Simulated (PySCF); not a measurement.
# RhF6: ligand-field states

Aim: compute the ligand-field states of RhF6.

Computed with PySCF 2.14.0 and routines of our own; the level stands in each step. Atoms count from 0.

### 1 The starting structure

7 atoms, charge 0, states of the metal's open shell are computed; geometry from: model start, shaken.

### 2 Relaxing the molecule at PBE0-D3(BJ)/def2-TZVP

What the job is given:

```
{"job": {"xc": "PBE0", "basis": "def2-TZVP", "d3": "d3bj", "grid": 1, "maxiter": 45, "kind": "geom"}, "charge": 0, "metal": "Rh", "open_shell": "d3"}
Rh     0.000020     0.004480    -0.004110
F     -0.013360    -0.006820     1.905130
F      0.000900     0.020100    -1.927380
F      1.910690     0.007350     0.005350
F     -1.918420    -0.013960    -0.000440
F      0.010430     1.899840    -0.006860
F     -0.028520    -1.939340    -0.027630
```

The run is started by

```sh
$ OMP_NUM_THREADS=1 python lf_run.py task.json out
```

One launch serves the whole session: the jobs run in the order shown.

Output:

```text
step   0  E = -709.11645391  max force = 0.054971
step   1  E = -709.14751993  max force = 0.006330
step   2  E = -709.14585727  max force = 0.008623
step   3  E = -709.14749218  max force = 0.002970
step   4  E = -709.14775891  max force = 0.000780
step   5  E = -709.14776880  max force = 0.000984
step   6  E = -709.14777123  max force = 0.000155
optimisation converged
```

Wall time 6.1 min (1 thread of Arm Neoverse N1, shared host); peak memory 0.94 GiB.

Step by step: (the energy doesn't fall at every step)

| step | energy from step 0 (eV) | largest force component (eV/Å) |
| --- | --- | --- |
| 0 | 0.0000 | 2.8267 |
| 1 | -0.8453 | 0.3255 |
| 2 | -0.8001 | 0.4434 |
| 3 | -0.8446 | 0.1527 |
| 4 | -0.8519 | 0.0401 |
| 5 | -0.8521 | 0.0506 |
| 6 | -0.8522 | 0.0080 |

Distances of close pairs at the start and the end, largest changes first:

| bond | before (Å) | after (Å) | change (Å) |
| --- | --- | --- | --- |
| Rh0–F6 | 1.944 | 1.814 | -0.130 |
| Rh0–F2 | 1.923 | 1.815 | -0.109 |
| Rh0–F4 | 1.919 | 1.814 | -0.104 |
| Rh0–F3 | 1.911 | 1.815 | -0.096 |
| Rh0–F1 | 1.909 | 1.815 | -0.095 |
| Rh0–F5 | 1.895 | 1.814 | -0.081 |

The end geometry stands in the next job.

| at the end point | value |
| --- | --- |
| point group (found at 0.08 Å tolerance) | Oh |
| rotational constants (GHz, main isotopes) | 2.022, 2.019, 2.019 |
| dipole moment (D) | 0.00 |
| ⟨S²⟩ | 3.760 |

### 3 Ligand-field states: state-averaged CASSCF

What the job is given:

```
{"job": {"kind": "lf", "basis": {"metal": "x2c-TZVPall", "ligand": "x2c-SVPall"}, "nevpt": true}, "charge": 0, "metal": "Rh", "open_shell": "d3"}
Rh     0.000000     0.000000     0.000000
F     -0.000000     0.000000     1.814496
F      0.000000    -0.000000    -1.814496
F      1.814496     0.000000     0.000000
F     -1.814496    -0.000000    -0.000000
F     -0.000000     1.814496    -0.000000
F      0.000000    -1.814496     0.000000
```

With the program's defaults for keys left out, this is: state-averaged CASSCF of the metal d shell, SC-NEVPT2 on the averaged canonical orbitals, state-interaction spin-orbit coupling.

Output:

```text
basis functions 147, electrons 99, active (3e, 5o)
stage 1: DIIS on the effective Fock matrix, level shift 0.30
cycle   1  E = -5375.0649491717  dE = -5.375e+03  max|g| = 1.207e+00
cycle   2  E = -5373.7265728948  dE =  1.338e+00  max|g| = 9.097e-01
cycle   3  E = -5377.0062955653  dE = -3.280e+00  max|g| = 4.531e-01
cycle   4  E = -5374.0505941652  dE =  2.956e+00  max|g| = 1.188e+00
cycle   5  E = -5374.9333058331  dE = -8.827e-01  max|g| = 9.515e-01
cycle   6  E = -5375.1774675547  dE = -2.442e-01  max|g| = 1.066e+00
cycle   7  E = -5375.3194984605  dE = -1.420e-01  max|g| = 1.143e+00
cycle   8  E = -5375.9123929177  dE = -5.929e-01  max|g| = 1.128e+00
cycle   9  E = -5376.9352144729  dE = -1.023e+00  max|g| = 4.982e-01
cycle  10  E = -5377.2092828099  dE = -2.741e-01  max|g| = 1.275e-01
cycle  11  E = -5377.2123324046  dE = -3.050e-03  max|g| = 1.967e-01
cycle  12  E = -5377.2246382144  dE = -1.231e-02  max|g| = 1.662e-01
cycle  13  E = -5377.2356810691  dE = -1.104e-02  max|g| = 8.602e-02
cycle  14  E = -5377.2385204072  dE = -2.839e-03  max|g| = 4.083e-02
cycle  15  E = -5377.2392453000  dE = -7.249e-04  max|g| = 7.006e-03
cycle  16  E = -5377.2393076312  dE = -6.233e-05  max|g| = 3.020e-03
cycle  17  E = -5377.2393173372  dE = -9.706e-06  max|g| = 1.450e-03
cycle  18  E = -5377.2393205556  dE = -3.218e-06  max|g| = 8.743e-04
cycle  19  E = -5377.2393211944  dE = -6.388e-07  max|g| = 9.854e-04
cycle  20  E = -5377.2393215226  dE = -3.282e-07  max|g| = 8.250e-04
cycle  21  E = -5377.2393217444  dE = -2.218e-07  max|g| = 6.212e-04
cycle  22  E = -5377.2393218915  dE = -1.471e-07  max|g| = 4.214e-04
cycle  23  E = -5377.2393219521  dE = -6.067e-08  max|g| = 3.035e-04
cycle  24  E = -5377.2393219843  dE = -3.212e-08  max|g| = 2.162e-04
cycle  25  E = -5377.2393220006  dE = -1.633e-08  max|g| = 1.517e-04
cycle  26  E = -5377.2393220086  dE = -8.065e-09  max|g| = 1.070e-04
cycle  27  E = -5377.2393220124  dE = -3.767e-09  max|g| = 7.721e-05
cycle  28  E = -5377.2393220144  dE = -1.939e-09  max|g| = 5.579e-05
cycle  29  E = -5377.2393220154  dE = -1.037e-09  max|g| = 4.018e-05
cycle  30  E = -5377.2393220159  dE = -5.220e-10  max|g| = 2.961e-05
cycle  31  E = -5377.2393220162  dE = -2.547e-10  max|g| = 2.244e-05
cycle  32  E = -5377.2393220163  dE = -1.319e-10  max|g| = 1.765e-05
cycle  33  E = -5377.2393220164  dE = -7.731e-11  max|g| = 1.416e-05
cycle  34  E = -5377.2393220164  dE = -4.366e-11  max|g| = 1.160e-05
cycle  35  E = -5377.2393220165  dE = -3.820e-11  max|g| = 9.025e-06
converged average energy = -5377.2393220165

 mult deg   label        CASSCF/cm-1   NEVPT2/cm-1
   4   1   4A2g                0.0           0.0
   2   3   2T1g            13536.2        8711.1
   2   2   2Eg             10914.8        9023.6
   2   3   2T2g            20118.1       13667.6
   4   3   4T2g            39245.4       36717.1
   4   3   4T1g            48129.4       39613.8
   2   1   2A1g            48472.7       44059.2
   2   3   2T2g            49413.2       44351.8
   2   3   2T1g            50000.3       45082.7
   2   2   2Eg             52360.9       45927.6
   2   1   2A2g            65148.5       46191.9
   2   3   2T1g            56428.1       46554.5
   2   3   2T2g            59199.9       48074.2
   2   2   2Eg             72347.8       51763.2
   4   3   4T1g            78874.6       74236.3
   2   3   2T2g            90236.9       80240.0
   2   3   2T1g            87584.2       81113.7
   2   3   2T1g            94826.0       82337.4
   2   3   2T2g           111594.4       84987.3
   2   2   2Eg            129999.8      118007.6

spin-orbit levels / cm-1
      0.00  x4  4A2g 0.99
   8529.97  x4  2T1g 0.89 2T2g 0.05 2Eg 0.05
   8886.81  x2  2T1g 1.00
   8990.96  x4  2Eg 0.92 2T1g 0.06
  13978.78  x2  2T2g 1.00
  14132.43  x4  2T2g 0.92 2T1g 0.04
  36318.67  x2  4T2g 0.98
  36543.98  x4  4T2g 0.95 4T1g 0.04
  36892.32  x4  4T2g 0.92 4T1g 0.07
  37108.95  x2  4T2g 0.97
  39384.07  x2  4T1g 0.94
  39730.68  x4  4T1g 0.94 4T2g 0.04
  39968.30  x2  4T1g 0.97
  40097.37  x4  4T1g 0.92 4T2g 0.06
  44119.81  x2  2T2g 0.92 2A2g 0.04
  44183.45  x2  2A1g 0.78 2T1g 0.13 2T1g 0.06
  44252.06  x4  2T2g 0.80 2Eg 0.08 2T1g 0.07
  44958.42  x2  2T1g 0.78 2A1g 0.16 2T1g 0.04
  45475.95  x4  2T1g 0.93 2T2g 0.04
  46362.40  x4  2Eg 0.88 2T2g 0.06 2T1g 0.05
```

Run time: 26 s. Hardware: 1 thread of Arm Neoverse N1, shared host; peak memory 0.5 GiB.

Warnings kept with the result: an active orbital is not mainly the metal shell.

An active orbital is only 60 % metal, under the run's own bar for a metal shell, so levels, ζ, ground spin and magnetism of this run may not be those of the metal's shell and are not read here.

### 4 Ligand-field states: state-averaged CASSCF (basis x2c-TZVPall)

Settings changed since step 3:

```diff
@@ -1,2 +1,2 @@
-{"job": {"kind": "lf", "basis": {"metal": "x2c-TZVPall", "ligand": "x2c-SVPall"}, "nevpt": true}, "charge": 0, "metal": "Rh", "open_shell": "d3"}
+{"job": {"kind": "lf", "basis": "x2c-TZVPall", "nevpt": true}, "charge": 0, "metal": "Rh", "open_shell": "d3"}
 Rh     0.000000     0.000000     0.000000
```

Level: state-averaged CASSCF of the metal d shell, SC-NEVPT2 on the averaged canonical orbitals, state-interaction spin-orbit coupling.

Output:

```text
basis functions 249, electrons 99, active (3e, 5o)
stage 1: DIIS on the effective Fock matrix, level shift 0.30
cycle   1  E = -5375.8455550771  dE = -5.376e+03  max|g| = 1.124e+00
cycle   2  E = -5374.3817838779  dE =  1.464e+00  max|g| = 1.028e+00
cycle   3  E = -5377.6288829699  dE = -3.247e+00  max|g| = 6.741e-01
cycle   4  E = -5374.8543257598  dE =  2.775e+00  max|g| = 1.135e+00
cycle   5  E = -5375.6450581064  dE = -7.907e-01  max|g| = 8.941e-01
cycle   6  E = -5375.8655103571  dE = -2.205e-01  max|g| = 1.002e+00
cycle   7  E = -5376.1020670448  dE = -2.366e-01  max|g| = 1.239e+00
cycle   8  E = -5376.9148716414  dE = -8.128e-01  max|g| = 9.807e-01
cycle   9  E = -5377.7964320694  dE = -8.816e-01  max|g| = 5.386e-01
cycle  10  E = -5377.9866588891  dE = -1.902e-01  max|g| = 1.370e-01
cycle  11  E = -5377.9831949406  dE =  3.464e-03  max|g| = 2.087e-01
cycle  12  E = -5377.9883274452  dE = -5.133e-03  max|g| = 1.969e-01
cycle  13  E = -5377.9988168986  dE = -1.049e-02  max|g| = 1.454e-01
cycle  14  E = -5378.0061365136  dE = -7.320e-03  max|g| = 8.752e-02
cycle  15  E = -5378.0095399660  dE = -3.403e-03  max|g| = 3.636e-02
stage 2: quasi-Newton rotations from the point of smallest gradient
cycle  18  E = -5378.0101678567  dE = -6.279e-04  max|g| = 8.158e-03
cycle  19  E = -5378.0102182356  dE = -5.038e-05  max|g| = 1.543e-03
cycle  20  E = -5378.0102231022  dE = -4.867e-06  max|g| = 5.511e-04
cycle  21  E = -5378.0102236784  dE = -5.762e-07  max|g| = 1.758e-04
cycle  22  E = -5378.0102237965  dE = -1.181e-07  max|g| = 6.807e-05
cycle  23  E = -5378.0102238034  dE = -6.875e-09  max|g| = 2.325e-05
cycle  24  E = -5378.0102238038  dE = -4.056e-10  max|g| = 4.429e-06
converged average energy = -5378.0102238038

 mult deg   label        CASSCF/cm-1   NEVPT2/cm-1
   4   1   4A2g                0.0           0.0
   2   3   2T1g            13697.6        9049.1
   2   2   2Eg             11198.0        9301.8
   2   3   2T2g            20440.6       14177.7
   4   3   4T2g            39499.4       36950.0
   4   3   4T1g            48345.8       39897.9
   2   1   2A1g            48902.8       44511.1
   2   3   2T2g            49869.1       44680.2
   2   3   2T1g            50502.9       45488.1
   2   2   2Eg             52846.9       46425.2
   2   3   2T1g            56789.8       46889.4
   2   1   2A2g            65451.1       46969.3
   2   3   2T2g            59709.7       48547.0
   2   2   2Eg             72897.3       52755.3
   4   3   4T1g            79542.0       74686.4
   2   3   2T2g            90901.3       80574.2
   2   3   2T1g            88374.2       81566.2
   2   3   2T1g            95506.7       82714.6
   2   3   2T2g           112128.4       85478.6
   2   2   2Eg            131086.7      118327.5

spin-orbit levels / cm-1
      0.00  x4  4A2g 0.99
   8862.48  x4  2T1g 0.88 2Eg 0.06 2T2g 0.05
   9225.72  x2  2T1g 1.00
   9271.09  x4  2Eg 0.91 2T1g 0.08
  14493.74  x2  2T2g 1.00
  14635.82  x4  2T2g 0.92 2T1g 0.04
  36544.44  x2  4T2g 0.98
  36772.11  x4  4T2g 0.95 4T1g 0.04
  37126.79  x4  4T2g 0.92 4T1g 0.07
  37345.97  x2  4T2g 0.97
  39665.73  x2  4T1g 0.94
  40015.50  x4  4T1g 0.94 4T2g 0.04
  40255.66  x2  4T1g 0.97
  40391.04  x4  4T1g 0.92 4T2g 0.06
  44465.12  x2  2T2g 0.93
  44587.72  x4  2T2g 0.81 2Eg 0.07 2T1g 0.07
  44608.92  x2  2A1g 0.75 2T1g 0.16 2T1g 0.07
  45358.64  x2  2T1g 0.75 2A1g 0.20 2T1g 0.04
  45885.47  x4  2T1g 0.93 2T2g 0.04
  46847.50  x4  2Eg 0.88 2T1g 0.06 2T2g 0.05
```

Wall time 54 s (1 thread of Arm Neoverse N1, shared host); peak memory 0.75 GiB.

Warnings kept with the result: an active orbital is not mainly the metal shell.

An active orbital is only 59 % metal, under the run's own bar for a metal shell, so levels, ζ, ground spin and magnetism of this run may not be those of the metal's shell and are not read here.

### 5 Ligand-field states: state-averaged CASSCF (avg hs)

Settings changed since step 4:

```diff
@@ -1,2 +1,2 @@
-{"job": {"kind": "lf", "basis": "x2c-TZVPall", "nevpt": true}, "charge": 0, "metal": "Rh", "open_shell": "d3"}
+{"job": {"kind": "lf", "basis": {"metal": "x2c-TZVPall", "ligand": "x2c-SVPall"}, "nevpt": true, "avg": "hs"}, "charge": 0, "metal": "Rh", "open_shell": "d3"}
 Rh     0.000000     0.000000     0.000000
```

Method: state-averaged CASSCF of the metal d shell, SC-NEVPT2 on the averaged canonical orbitals, state-interaction spin-orbit coupling.

Output:

```text
basis functions 147, electrons 99, active (3e, 5o)
stage 1: DIIS on the effective Fock matrix, level shift 0.30
cycle   1  E = -5375.1068870946  dE = -5.375e+03  max|g| = 1.207e+00
cycle   2  E = -5373.8535262146  dE =  1.253e+00  max|g| = 8.915e-01
cycle   3  E = -5377.1933730890  dE = -3.340e+00  max|g| = 3.372e-01
cycle   4  E = -5375.8578852810  dE =  1.335e+00  max|g| = 7.008e-01
cycle   5  E = -5376.0119789156  dE = -1.541e-01  max|g| = 6.737e-01
cycle   6  E = -5376.1603257456  dE = -1.483e-01  max|g| = 4.203e-01
cycle   7  E = -5376.3476233220  dE = -1.873e-01  max|g| = 3.308e-01
cycle   8  E = -5376.7690997049  dE = -4.215e-01  max|g| = 3.141e-01
cycle   9  E = -5377.0345670493  dE = -2.655e-01  max|g| = 3.204e-01
cycle  10  E = -5377.1467816454  dE = -1.122e-01  max|g| = 1.949e-01
cycle  11  E = -5377.1848833229  dE = -3.810e-02  max|g| = 2.154e-01
cycle  12  E = -5377.1959576459  dE = -1.107e-02  max|g| = 2.163e-01
cycle  13  E = -5377.1949433166  dE =  1.014e-03  max|g| = 2.166e-01
cycle  14  E = -5377.1936815175  dE =  1.262e-03  max|g| = 2.246e-01
cycle  15  E = -5377.1999321116  dE = -6.251e-03  max|g| = 2.608e-01
stage 2: quasi-Newton rotations from the point of smallest gradient
cycle  17  E = -5377.1870081445  dE = -4.023e-02  max|g| = 3.102e-01
cycle  18  E = -5377.2710474751  dE = -8.404e-02  max|g| = 4.848e-02
cycle  19  E = -5377.2778816243  dE = -6.834e-03  max|g| = 2.979e-02
cycle  20  E = -5377.2807682069  dE = -2.887e-03  max|g| = 1.400e-02
cycle  21  E = -5377.2811674584  dE = -3.993e-04  max|g| = 7.828e-03
cycle  22  E = -5377.2813191736  dE = -1.517e-04  max|g| = 2.937e-03
cycle  23  E = -5377.2813392100  dE = -2.004e-05  max|g| = 1.103e-03
cycle  24  E = -5377.2813437507  dE = -4.541e-06  max|g| = 8.001e-04
cycle  25  E = -5377.2813449762  dE = -1.225e-06  max|g| = 3.369e-04
cycle  26  E = -5377.2813452948  dE = -3.185e-07  max|g| = 1.777e-04
cycle  27  E = -5377.2813453566  dE = -6.180e-08  max|g| = 1.414e-04
cycle  28  E = -5377.2813453742  dE = -1.768e-08  max|g| = 5.580e-05
cycle  29  E = -5377.2813453808  dE = -6.558e-09  max|g| = 4.509e-05
cycle  30  E = -5377.2813453826  dE = -1.851e-09  max|g| = 1.766e-05
cycle  31  E = -5377.2813453831  dE = -5.020e-10  max|g| = 8.056e-06
converged average energy = -5377.2813453831

 mult deg   label        CASSCF/cm-1   NEVPT2/cm-1
   4   1   4A2g                0.0           0.0
   2   3   2T1g            13767.5        9135.6
   2   2   2Eg             11294.9        9297.8
   2   3   2T2g            20574.8       14262.9
   4   3   4T2g            39473.6       37393.4
   4   3   4T1g            48356.4       40481.5
   2   1   2A1g            48869.5       44942.8
   2   3   2T2g            49803.2       45050.7
   2   3   2T1g            50532.3       45877.9
   2   2   2Eg             52843.4       46845.6
   2   3   2T1g            56786.9       47430.4
   2   1   2A2g            65524.6       47577.7
   2   3   2T2g            59773.9       49017.8
   2   2   2Eg             73040.8       53245.7
   4   3   4T1g            79438.7       75347.9
   2   3   2T2g            90906.4       81235.8
   2   3   2T1g            88261.2       82199.8
   2   3   2T1g            95505.5       83453.5
   2   3   2T2g           112295.5       86354.5
   2   2   2Eg            131061.1      119048.3

spin-orbit levels / cm-1
      0.00  x4  4A2g 0.99
   8940.61  x2  2T1g 0.85 2Eg 0.09 2T2g 0.06
   8940.67  x2  2T1g 0.85 2Eg 0.09 2T2g 0.06
   9276.53  x4  2Eg 0.88 2T1g 0.11
   9313.02  x2  2T1g 1.00
  14580.87  x2  2T2g 1.00
  14721.61  x2  2T2g 0.92 2T1g 0.04
  14721.63  x2  2T2g 0.92 2T1g 0.04
  36986.55  x2  4T2g 0.98
  37217.05  x2  4T2g 0.95 4T1g 0.03
  37217.14  x2  4T2g 0.95 4T1g 0.03
  37577.33  x4  4T2g 0.92 4T1g 0.07
  37792.25  x2  4T2g 0.97
  40239.33  x2  4T1g 0.94
  40589.67  x2  4T1g 0.94 4T2g 0.04
  40589.75  x2  4T1g 0.94 4T2g 0.04
  40834.25  x2  4T1g 0.97
  40965.15  x2  4T1g 0.93 4T2g 0.06
  40965.23  x2  4T1g 0.93 4T2g 0.06
  44839.89  x2  2T2g 0.94
  44975.77  x2  2T2g 0.82 2Eg 0.07 2T1g 0.06
  44975.85  x2  2T2g 0.82 2Eg 0.07 2T1g 0.06
  45044.10  x2  2A1g 0.74 2T1g 0.17 2T1g 0.07
  45765.38  x2  2T1g 0.75 2A1g 0.21 2T1g 0.03
  46278.24  x2  2T1g 0.94 2T2g 0.03
  46278.31  x2  2T1g 0.94 2T2g 0.03
  47272.80  x2  2Eg 0.90 2T2g 0.05 2T1g 0.04
```

Wall time 23 s (1 thread of Arm Neoverse N1, shared host); peak memory 0.48 GiB.

Warnings kept with the result: an active orbital is not mainly the metal shell.

An active orbital is only 60 % metal, under the run's own bar for a metal shell, so levels, ζ, ground spin and magnetism of this run may not be those of the metal's shell and are not read here.

### 6 What came out

| quantity | value |
| --- | --- |
| point group | Oh |
| rotational constants (main isotopes) | 2.02, 2.02, 2.02 GHz |

**Reading.** Relaxing lowered the energy by 0.852 eV in 6 steps; the close pair that moved most is Rh0–F6, from 1.944 to 1.814 Å. No frequency check was run at this level, so the end point may be a saddle. Steps 3, 4, 5 are set aside: its active space failed the test for the metal's shell.
